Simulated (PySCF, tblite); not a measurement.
**C7H13AlBF: geometry, infrared bands and NMR shifts**

Wanted: the infrared bands and NMR shifts of C7H13AlBF (`CC#CB[C@H]([AlH][F])C(C)C`), by calculation.

Programs: tblite 0.8.0 and PySCF 2.14.0, with density-fitted response routines of our own. Each step states its level of theory. These are calculated values for one molecule in the gas phase, unless marked as measured. Atoms count from 0, in the outputs and in this text.

### Step 1. Starting geometry

23 atoms, charge 0, multiplicity 1; geometry from: force field or distance geometry start.

Bonds of the start (Å): C0–C1 1.46, C1–C2 1.21, C2–B3 1.54, B3–C4 1.58, C4–Al5 1.99, Al5–F6 1.81, C4–C7 1.51, C7–C8 1.53, C7–C9 1.52, C0–H10 1.10, C0–H11 1.13, C0–H12 1.12, B3–H13 1.19, C4–H14 1.13, Al5–H15 1.59, C7–H16 1.10, C8–H17 1.11, C8–H18 1.10, C8–H19 1.10, C9–H20 1.10, C9–H21 1.13, C9–H22 1.13.

### Step 2. Relaxing the molecule with GFN2-xTB

The job: settings as JSON, then the geometry in Å.

```
{"job": {"kind": "relax", "xc": "GFN2-xTB", "basis": "xTB"}, "charge": 0, "multiplicity": 1}
C      4.253700     0.255900    -0.527300
C      2.927000    -0.240500    -0.156300
C      1.856500    -0.679600     0.185900
B      0.478500    -1.236200     0.579600
C     -0.808700    -0.323400     0.686000
Al    -2.139600    -1.308800     1.794900
F     -1.512800    -1.910200     3.378100
C     -1.367300     0.046500    -0.667700
C     -2.591400     0.920100    -0.411800
C     -0.444500     0.935900    -1.479300
H      4.922200    -0.591500    -0.754600
H      4.067400     0.847200    -1.466700
H      4.655100     0.967500     0.236000
H      0.485200    -2.296700     1.124300
H     -0.521300     0.640500     1.211300
H     -3.211300    -2.244500     1.084400
H     -1.641600    -0.846700    -1.242100
H     -2.360700     1.640500     0.393700
H     -2.742700     1.524900    -1.323100
H     -3.489800     0.316500    -0.198000
H      0.362900     0.391400    -1.982100
H     -1.099300     1.428600    -2.255300
H     -0.082100     1.789500    -0.840900
```

The run is started by

```console
$ OMP_NUM_THREADS=1 python probes_run.py task.json out
```

This one command runs all jobs of the session in turn.

The log of the run:

```text
step      E/eV     max force
  0    -779.14541    2.324
  1    -779.43128    2.554
  2    -779.46329    4.602
  3    -779.69963    0.805
  4    -779.74394    0.704
  5    -779.83133    0.412
  6    -779.84963    0.328
  7    -779.88740    0.349
  8    -779.90202    0.336
  9    -779.91788    0.317
 10    -779.92842    0.279
 11    -779.93899    0.225
 12    -779.94771    0.208
 13    -779.95583    0.219
 14    -779.96310    0.179
 15    -779.96955    0.178
 16    -779.97496    0.175
 17    -779.97905    0.128
 18    -779.98207    0.115
 19    -779.98502    0.158
 20    -779.98859    0.180
 21    -779.99317    0.177
 22    -779.99855    0.174
 23    -780.00403    0.184
 24    -780.00947    0.200
 25    -780.01585    0.197
 26    -780.02362    0.189
 27    -780.03104    0.184
 28    -780.03649    0.169
 29    -780.04033    0.172
 30    -780.04404    0.175
 31    -780.04876    0.180
 32    -780.05392    0.146
 33    -780.05787    0.125
 34    -780.06064    0.142
 35    -780.06331    0.120
 36    -780.06653    0.101
 37    -780.06869    0.127
 38    -780.07147    0.135
 39    -780.07425    0.120
 40    -780.07762    0.115
 41    -780.08092    0.114
 42    -780.08471    0.138
 43    -780.08979    0.145
 44    -780.09604    0.173
 45    -780.10168    0.166
 46    -780.10430    0.220
 47    -780.10969    0.141
 48    -780.11318    0.132
 49    -780.12002    0.120
 50    -780.12418    0.104
 51    -780.12767    0.120
 52    -780.13063    0.123
 53    -780.13488    0.127
 54    -780.13982    0.165
 55    -780.14445    0.151
 56    -780.14788    0.151
 57    -780.15089    0.106
 58    -780.15386    0.130
 59    -780.15708    0.113
 60    -780.15947    0.129
 61    -780.16163    0.128
 62    -780.16334    0.087
 63    -780.16473    0.058
 64    -780.16586    0.087
 65    -780.16712    0.099
 66    -780.16894    0.110
 67    -780.17186    0.118
 68    -780.17606    0.143
 69    -780.18135    0.183
 70    -780.18744    0.151
 71    -780.19434    0.247
 72    -780.20118    0.207
 73    -780.20870    0.185
 74    -780.21548    0.188
 75    -780.22118    0.201
 76    -780.22515    0.155
 77    -780.23099    0.183
 78    -780.23772    0.147
 79    -780.24227    0.187
 80    -780.24630    0.178
 81    -780.24970    0.145
 82    -780.25433    0.142
 83    -780.25868    0.147
 84    -780.26466    0.167
 85    -780.26909    0.185
 86    -780.27294    0.175
 87    -780.27651    0.177
 88    -780.28040    0.172
 89    -780.28350    0.142
 90    -780.28615    0.103
 91    -780.28874    0.138
 92    -780.29217    0.171
 93    -780.29512    0.124
 94    -780.29758    0.347
 95    -780.29965    0.166
 96    -780.30233    0.152
 97    -780.30481    0.140
 98    -780.30840    0.167
 99    -780.31108    0.127
100    -780.31332    0.168
101    -780.31537    0.131
102    -780.31866    0.114
103    -780.32214    0.097
104    -780.32503    0.128
105    -780.32848    0.128
106    -780.33192    0.208
107    -780.33633    0.182
108    -780.33945    0.211
109    -780.34170    0.158
110    -780.34371    0.098
111    -780.34585    0.090
112    -780.34794    0.089
113    -780.34988    0.087
114    -780.35129    0.074
115    -780.35248    0.074
116    -780.35367    0.088
117    -780.35514    0.088
118    -780.35716    0.091
119    -780.35959    0.087
120    -780.36237    0.107
121    -780.36510    0.107
122    -780.36719    0.100
123    -780.36874    0.088
124    -780.37030    0.077
125    -780.37211    0.105
126    -780.37375    0.107
127    -780.37480    0.111
128    -780.37569    0.100
129    -780.37692    0.067
130    -780.37862    0.097
131    -780.38052    0.099
132    -780.38228    0.111
133    -780.38419    0.116
134    -780.38656    0.110
135    -780.38975    0.127
136    -780.39272    0.117
137    -780.39679    0.165
138    -780.40060    0.153
139    -780.40618    0.122
140    -780.40911    0.114
141    -780.41212    0.172
142    -780.41488    0.109
143    -780.41737    0.131
144    -780.42005    0.123
145    -780.42271    0.125
146    -780.42675    0.141
147    -780.43244    0.144
148    -780.43562    0.146
149    -780.43866    0.253
150    -780.44214    0.121
151    -780.44527    0.131
152    -780.44690    0.069
153    -780.44853    0.073
154    -780.44949    0.081
155    -780.45067    0.082
156    -780.45221    0.102
157    -780.45392    0.079
158    -780.45524    0.100
159    -780.45646    0.086
160    -780.45754    0.094
161    -780.45875    0.074
162    -780.45937    0.074
163    -780.46002    0.058
164    -780.46052    0.044
165    -780.46109    0.048
166    -780.46168    0.086
167    -780.46234    0.058
168    -780.46315    0.051
169    -780.46395    0.061
170    -780.46481    0.063
171    -780.46545    0.057
172    -780.46593    0.044
173    -780.46641    0.035
174    -780.46702    0.036
175    -780.46768    0.050
176    -780.46828    0.073
177    -780.46882    0.071
178    -780.46937    0.051
179    -780.46986    0.039
180    -780.47021    0.037
181    -780.47039    0.033
182    -780.47052    0.035
183    -780.47069    0.025
184    -780.47093    0.030
185    -780.47122    0.051
186    -780.47153    0.064
187    -780.47183    0.060
188    -780.47209    0.037
189    -780.47226    0.027
190    -780.47237    0.015
191    -780.47243    0.015
192    -780.47248    0.016
193    -780.47253    0.013
194    -780.47258    0.015
195    -780.47262    0.013
196    -780.47266    0.013
197    -780.47270    0.010
198    -780.47273    0.010
199    -780.47275    0.012
200    -780.47277    0.010
201    -780.47278    0.006
```

Along the way: (not every step is listed)

| step | energy from step 0 (eV) | largest force (eV/Å) |
| --- | --- | --- |
| 0 | 0.0000 | 2.3243 |
| 1 | -0.2859 | 2.5544 |
| 2 | -0.3179 | 4.6019 |
| 3 | -0.5542 | 0.8047 |
| 4 | -0.5985 | 0.7040 |
| 5 | -0.6859 | 0.4122 |
| 6 | -0.7042 | 0.3279 |
| 7 | -0.7420 | 0.3494 |
| 8 | -0.7566 | 0.3361 |
| 26 | -0.8782 | 0.1887 |
| 44 | -0.9506 | 0.1727 |
| 62 | -1.0179 | 0.0867 |
| 80 | -1.1009 | 0.1780 |
| 98 | -1.1630 | 0.1675 |
| 116 | -1.2083 | 0.0879 |
| 134 | -1.2412 | 0.1099 |
| 152 | -1.3015 | 0.0694 |
| 170 | -1.3194 | 0.0632 |
| 188 | -1.3267 | 0.0372 |
| 196 | -1.3273 | 0.0128 |
| 197 | -1.3273 | 0.0104 |
| 198 | -1.3273 | 0.0100 |
| 199 | -1.3273 | 0.0121 |
| 200 | -1.3274 | 0.0102 |
| 201 | -1.3274 | 0.0058 |

Distances of close pairs at the start and the end, largest changes first:

```csv
bond,before (Å),after (Å),change (Å)
B3–Al5,2.887,2.431,-0.457
Al5–F6,1.806,1.650,-0.156
Al5–H15,1.590,1.533,-0.058
B3–C4,1.582,1.538,-0.044
C9–H21,1.129,1.088,-0.040
C4–Al5,1.993,2.033,+0.040
C4–H14,1.135,1.096,-0.039
C9–H22,1.126,1.089,-0.037
```

The end geometry stands in the next job.

### Step 3. Infrared spectrum with GFN2-xTB

The job: settings as JSON, then the geometry in Å.

```
{"job": {"kind": "ir", "xc": "GFN2-xTB", "basis": "xTB"}, "charge": 0, "multiplicity": 1}
C      4.546274    -0.229040     0.856893
C      3.193690    -0.424061     0.385232
C      2.061935    -0.583970    -0.008524
B      0.661983    -0.794220    -0.538650
C     -0.452691     0.186548    -0.137551
Al    -0.618769    -0.980576     1.518628
F      0.365438    -1.042030     2.841775
C     -1.812567     0.156741    -0.828900
C     -2.860429     0.891514     0.002254
C     -1.710807     0.767501    -2.227312
H      5.100774    -1.166962     0.819031
H      5.053135     0.505755     0.230632
H      4.533265     0.135468     1.883977
H      0.424067    -1.755645    -1.182362
H     -0.147106     1.207259     0.120084
H     -1.810722    -1.937544     1.630960
H     -2.126774    -0.890930    -0.929871
H     -2.599690     1.943453     0.105261
H     -3.844891     0.824371    -0.456178
H     -2.910858     0.449913     1.003773
H     -0.987473     0.220401    -2.826831
H     -2.675255     0.738136    -2.730852
H     -1.387280     1.804905    -2.162270
```

The log of the run:

```text
mode    cm-1     km/mol
  1     -24.0      0.09
  2      27.7      0.54
  3      46.9      0.54
  4      65.0      0.46
  5      78.9      0.51
  6      99.9      9.14
  7     117.3      4.23
  8     154.5     15.86
  9     194.8      1.76
 10     217.3      0.21
 11     230.6      0.63
 12     252.4      1.11
 13     264.8      0.54
 14     328.3      3.54
 15     339.4      8.88
 16     356.0      4.49
 17     413.4     70.59
 18     416.7     29.56
 19     456.6      4.46
 20     575.7     33.56
 21     626.4    158.15
 22     709.1     78.68
 23     770.0      7.50
 24     794.8    201.64
 25     839.4    113.25
 26     885.5     12.17
 27     943.7      1.69
 28     955.4      3.00
 29     982.3      4.47
 30     996.5     59.65
 31    1009.3      7.47
 32    1026.4      8.00
 33    1058.9     20.42
 34    1121.4     39.94
 35    1140.4     17.91
 36    1169.3     17.35
 37    1201.7     14.84
 38    1259.9     53.99
 39    1303.8      0.93
 40    1341.0     48.85
 41    1384.0      0.91
 42    1398.5      5.61
 43    1413.4      0.34
 44    1450.5      5.73
 45    1453.7      6.09
 46    1477.2      0.83
 47    1491.6      1.70
 48    1499.1      3.88
 49    1501.9      1.62
 50    1834.5    391.75
 51    2307.3    212.81
 52    2523.9    133.23
 53    2886.2     43.20
 54    2891.3     20.06
 55    2927.8     74.93
 56    2995.6     22.01
 57    2999.2     26.41
 58    3007.0     30.36
 59    3019.0      6.18
 60    3022.4     48.41
 61    3025.1     36.06
 62    3030.1     70.64
 63    3043.3     25.16
```

The strongest bands and the atoms that carry them (share of the mass-weighted mode):

```
cm⁻¹  km/mol                       atoms
 626   158.2                    H15 84 %
 709    78.7  H13 48 %, B3 26 %, C4 17 %
 795   201.6           F6 43 %, Al5 43 %
 839   113.2           H14 40 %, C4 27 %
1834   391.8                    H15 96 %
2307   212.8            C1 52 %, C2 46 %
2524   133.2                    H13 92 %
2928    74.9                    H19 92 %
```

### Step 4. Shielding tensors: PBE0/pcSseg-1

The job, as its differences from that of step 3:

```diff
@@ -1,2 +1,2 @@
-{"job": {"kind": "ir", "xc": "GFN2-xTB", "basis": "xTB"}, "charge": 0, "multiplicity": 1}
+{"job": {"kind": "nmr", "xc": "PBE0", "basis": "pcSseg-1"}, "charge": 0, "multiplicity": 1}
 C      4.546274    -0.229040     0.856893
```

Level: GIAO PBE0/pcSseg-1 NMR shielding, non-relativistic, gas phase.

The log of the run:

```text
coarse grid: 19464 points
cycle   1  E = -640.8786044556  dE =  9.179e-01  |g| = 7.853e-01  |ddm| = 4.413e+00
cycle   2  E = -640.7463617227  dE =  1.322e-01  |g| = 1.197e+00  |ddm| = 1.674e+00
cycle   3  E = -641.0065136539  dE = -2.602e-01  |g| = 1.637e-01  |ddm| = 9.936e-01
cycle   4  E = -641.0117433540  dE = -5.230e-03  |g| = 6.646e-02  |ddm| = 1.817e-01
cycle   5  E = -641.0125397289  dE = -7.964e-04  |g| = 3.805e-02  |ddm| = 7.429e-02
cycle   6  E = -641.0128789609  dE = -3.392e-04  |g| = 4.427e-03  |ddm| = 3.046e-02
cycle   7  E = -641.0128834870  dE = -4.526e-06  |g| = 1.771e-03  |ddm| = 6.369e-03
final grid: 183000 points
cycle   8  E = -641.0779726452  dE = -5.623e-05  |g| = 1.058e-02  |ddm| = 4.614e-02
cycle   9  E = -641.0779488535  dE =  2.379e-05  |g| = 1.426e-02  |ddm| = 2.336e-02
cycle  10  E = -641.0780019451  dE = -5.309e-05  |g| = 1.740e-03  |ddm| = 1.429e-02
cycle  11  E = -641.0780027122  dE = -7.671e-07  |g| = 3.910e-04  |ddm| = 2.059e-03
cycle  12  E = -641.0780027338  dE = -2.158e-08  |g| = 2.589e-04  |ddm| = 4.946e-04
cycle  13  E = -641.0780027506  dE = -1.682e-08  |g| = 5.293e-05  |ddm| = 2.231e-04
cycle  14  E = -641.0780027513  dE = -6.492e-10  |g| = 1.380e-05  |ddm| = 5.706e-05
converged SCF energy = -641.0780027513

GIAO shielding tensors (ppm)
atom      isotropic    diamagn.    paramagn.     s11        s22        s33       span
  0 C      178.768     252.990     -74.223    171.408    173.364    191.531     20.123
  1 C       40.683     277.694    -237.011    -19.739      3.642    138.147    157.886
  2 C       86.997     258.535    -171.538     -7.752     -1.231    269.974    277.725
  3 B       46.044     194.702    -148.658    -34.010     43.145    128.998    163.007
  4 C       80.285     261.736    -181.452    -22.877    114.251    149.479    172.356
  5 Al     357.362     796.607    -439.246    240.104    360.372    471.608    231.504
  6 F      281.446     471.624    -190.178    167.019    322.682    354.637    187.618
  7 C      151.986     244.654     -92.668    144.124    148.782    163.053     18.929
  8 C      157.071     249.156     -92.085    135.423    153.274    182.516     47.092
  9 C      156.513     245.982     -89.469    133.756    151.014    184.768     51.012
 10 H       29.285      25.851       3.434     24.387     27.557     35.911     11.524
 11 H       29.364      28.172       1.193     24.774     27.549     35.771     10.997
 12 H       29.233      30.254      -1.020     24.344     28.130     35.227     10.883
 13 H       25.256      32.192      -6.936     20.641     26.179     28.948      8.308
 14 H       27.597      36.968      -9.371     24.059     27.075     31.657      7.598
 15 H       27.090      30.565      -3.475     23.281     25.404     32.584      9.303
 16 H       28.771      33.050      -4.279     26.139     27.176     32.998      6.859
 17 H       30.826      31.013      -0.187     28.073     29.112     35.293      7.220
 18 H       30.413      29.295       1.119     26.055     27.743     37.442     11.387
 19 H       30.684      31.131      -0.447     26.672     29.413     35.966      9.295
 20 H       30.436      30.235       0.202     26.335     28.675     36.300      9.966
 21 H       30.420      28.931       1.489     26.182     27.728     37.351     11.170
 22 H       30.826      30.491       0.335     27.831     29.195     35.451      7.620
```

Wall time 2.1 min (1 thread of Arm Neoverse N1, shared host); peak memory 1.1 GiB.

Shifts follow as δ = σ(reference) − σ, with reference shieldings (ppm) from runs at the same level and on the same kind of geometry: ¹H TMS 31.72, ¹³C TMS 186.9, ¹⁹F CFCl3 170.9, ¹¹B BF3·OEt2 100.1, ²⁷Al AlH4- 490.0. The references are single molecules in the gas phase, so shifts against H2O, NH3, PH3, H3PO4 or CFCl3 are not on the usual liquid scales and can be off by tens of ppm. Shifts against hydride references such as AlH4− lie on their own scale. Atoms listed in one row are averaged.

| atoms | environment | σ (ppm) | δ (ppm) |
| --- | --- | --- | --- |
| C1 | alkyne carbon | 40.7 | 146.2 |
| C4 | sp3 CH bonded to Al and B | 80.3 | 106.6 |
| C2 | alkyne carbon | 87.0 | 99.9 |
| C7 | sp3 CH | 152.0 | 34.9 |
| C9 | methyl carbon | 156.5 | 30.4 |
| C8 | methyl carbon | 157.1 | 29.9 |
| C0 | propargylic methyl carbon | 178.8 | 8.2 |
| H13 | hydrogen on a boron bonded to 2 C | 25.26 | 6.46 |
| H15 | hydrogen on an aluminium bonded to C, F | 27.09 | 4.63 |
| H14 | hydrogen on an sp3 CH bonded to Al and B | 27.60 | 4.12 |
| H16 | hydrogen on an sp3 CH | 28.77 | 2.95 |
| H10, H11, H12 | hydrogen on a propargylic methyl carbon | 29.29 | 2.42 |
| H20, H21, H22 | hydrogen on a methyl carbon | 30.56 | 1.16 |
| H17, H18, H19 | hydrogen on a methyl carbon | 30.64 | 1.08 |
| B3 | boron bonded to 2 C, H | 46.0 | 54.0 |
| Al5 | aluminium bonded to C, F, H | 357.4 | 132.6 |
| F6 | fluorine bonded to Al | 281.4 | -110.5 |

Charges from the same density, by scheme (e):

```
atoms  Mulliken    IAO  Hirshfeld  ESP fit
   C0     -0.17  -0.44      -0.09    -0.56
   C1     -0.27   0.02      -0.01     0.39
   C2     -0.18  -0.17      -0.14    -0.74
   B3      0.22  -0.05       0.07     0.66
   C4     -0.65  -0.48      -0.18    -0.77
  Al5      1.02   1.14       0.59     1.02
   F6     -0.50  -0.56      -0.30    -0.46
   C7     -0.32  -0.08      -0.02     0.70
   C8     -0.20  -0.40      -0.12    -0.61
   C9     -0.19  -0.41      -0.11    -0.52
```

Mayer bond orders: C0–C1 1.20, C1–C2 2.53, C2–B3 1.07, B3–C4 1.07, C4–Al5 0.71, Al5–F6 0.90, C4–C7 0.96, C7–C8 1.02, C7–C9 1.04.

### Step 5. Summary of results

| quantity | value |
| --- | --- |
| strongest single infrared mode (GFN2-xTB) | 1834 cm⁻¹, 392 km/mol |
| zero-point energy (GFN2-xTB) | 110.6 kcal/mol |
| ¹³C shifts against TMS (PBE0/pcSseg-1) | 146.2, 106.6, 99.9, 34.9, 30.4, 29.9, 8.2 ppm |
| ¹H shifts against TMS (PBE0/pcSseg-1, means over atoms taken as alike) | 6.46, 4.63, 4.12, 2.95, 2.42, 1.16, 1.08 ppm |
| ¹¹B shifts against BF3·OEt2 (PBE0/pcSseg-1) | 54.0 ppm |
| ²⁷Al shifts against AlH4- (PBE0/pcSseg-1) | 132.6 ppm |
| ¹⁹F shifts against CFCl3 (PBE0/pcSseg-1) | -110.5 ppm |

What this shows: Over 201 steps the energy fell by 1.327 eV; of the close pairs, B3–Al5 changed most, 2.887 to 2.431 Å. The lowest mode is imaginary (24i cm⁻¹), so the xTB geometry is not a minimum. The strongest single mode, at 1834 cm⁻¹, moves mainly H15. GFN2-xTB is a fitted tight-binding method: band positions and strengths are rough. Its intensities can rank the bands wrongly. At PBE0/pcSseg-1: Shielding is most anisotropic at C2 (span 278 ppm, paramagnetic term -172 ppm).
